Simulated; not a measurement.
C₂H₃NTe, SMILES NC1=C[Te]1: vertical energies of changing the electron count, run with the DFT code, driven from Python.

`ip_c2h3nte.py`
```python
"""Removing and adding an electron on C2H3NTe at fixed geometry."""

import dft


def energy(molecule, charge=0, unpaired=0):
    calc = (
        molecule.calculation()
        .basis(gaussian="def2-SVPD")
        .functional("b3lyp")
    )
    if charge:
        calc = calc.charge(charge)
    if unpaired:
        calc = calc.spin("collinear", total=unpaired)
    report = calc.run(threads=1, pin="off").report
    if report["published_state_doubts"]:
        print("  doubts:", report["published_state_doubts"])
    return report["free_energy_ev"]

system = (
    dft.Crystal.molecule()
    .atom("N", (-0.5333, 1.108, 0.2397))
    .atom("C", (-0.1151, -0.1272, -0.1851))
    .atom("C", (0.8128, -1.1671, 0.0194))
    .atom("Te", (-0.3116, -1.6277, -1.4821))
    .atom("H", (-1.391, 1.5849, -0.2773))
    .atom("H", (-0.116, 1.6669, 1.0163))
    .atom("H", (1.7154, -1.5058, 0.6233))
)

# total-energy differences at one geometry
parent = energy(system, 0, 0)
cation = energy(system, 1, 1)
print(f"E(N)   = {parent:.5f} eV")
print(f"E(N-1) = {cation:.5f} eV  (1 unpaired)")
print(f"vertical ionisation energy {cation - parent:.3f} eV")
anion = energy(system, -1, 1)
print(f"E(N+1) = {anion:.5f} eV  (1 unpaired)")
print(f"vertical electron affinity {parent - anion:.3f} eV" + ("" if anion < parent else " (unbound in this basis)"))
print(f"fundamental gap IP - EA = {cation + anion - 2 * parent:.3f} eV")
```

What does it cost to change the electron count at this fixed geometry?

At this unrelaxed geometry removing an electron costs 6.31 eV and an added one is unbound in this basis (by 0.41 eV).

The output:

Output of `python ip_c2h3nte.py`:
```text
E(N)   = -10902.04693 eV
E(N-1) = -10895.73358 eV  (1 unpaired)
vertical ionisation energy 6.313 eV
E(N+1) = -10901.63704 eV  (1 unpaired)
vertical electron affinity -0.410 eV (unbound in this basis)
fundamental gap IP - EA = 6.723 eV
```

Notes:
- The settings weren't tested for convergence.
- The geometry is a force-field or estimated start, not a minimum of this method, and the basis set is short of its limit. All parts are taken at fixed geometry, without zero-point energy. At an unrelaxed start these energies can be a whole eV from those at the minimum, and a small affinity can change sign.
- def2 sets replace the cores of elements past krypton by effective core potentials.
- b3lyp holds the VWN-RPA fit, as in Gaussian; the form of ORCA and Turbomole is b3lyp5.
- A negative electron affinity means that the anion is unbound here; its size hangs on the basis and tends to about zero as the basis grows, and so does its part in any gap built on it.
- Timing: 31 s on 1 thread of Arm Neoverse V1 (shared host), peak memory 0.4 GiB.

(Lines on the test bed's own set-up are left out of the output.)
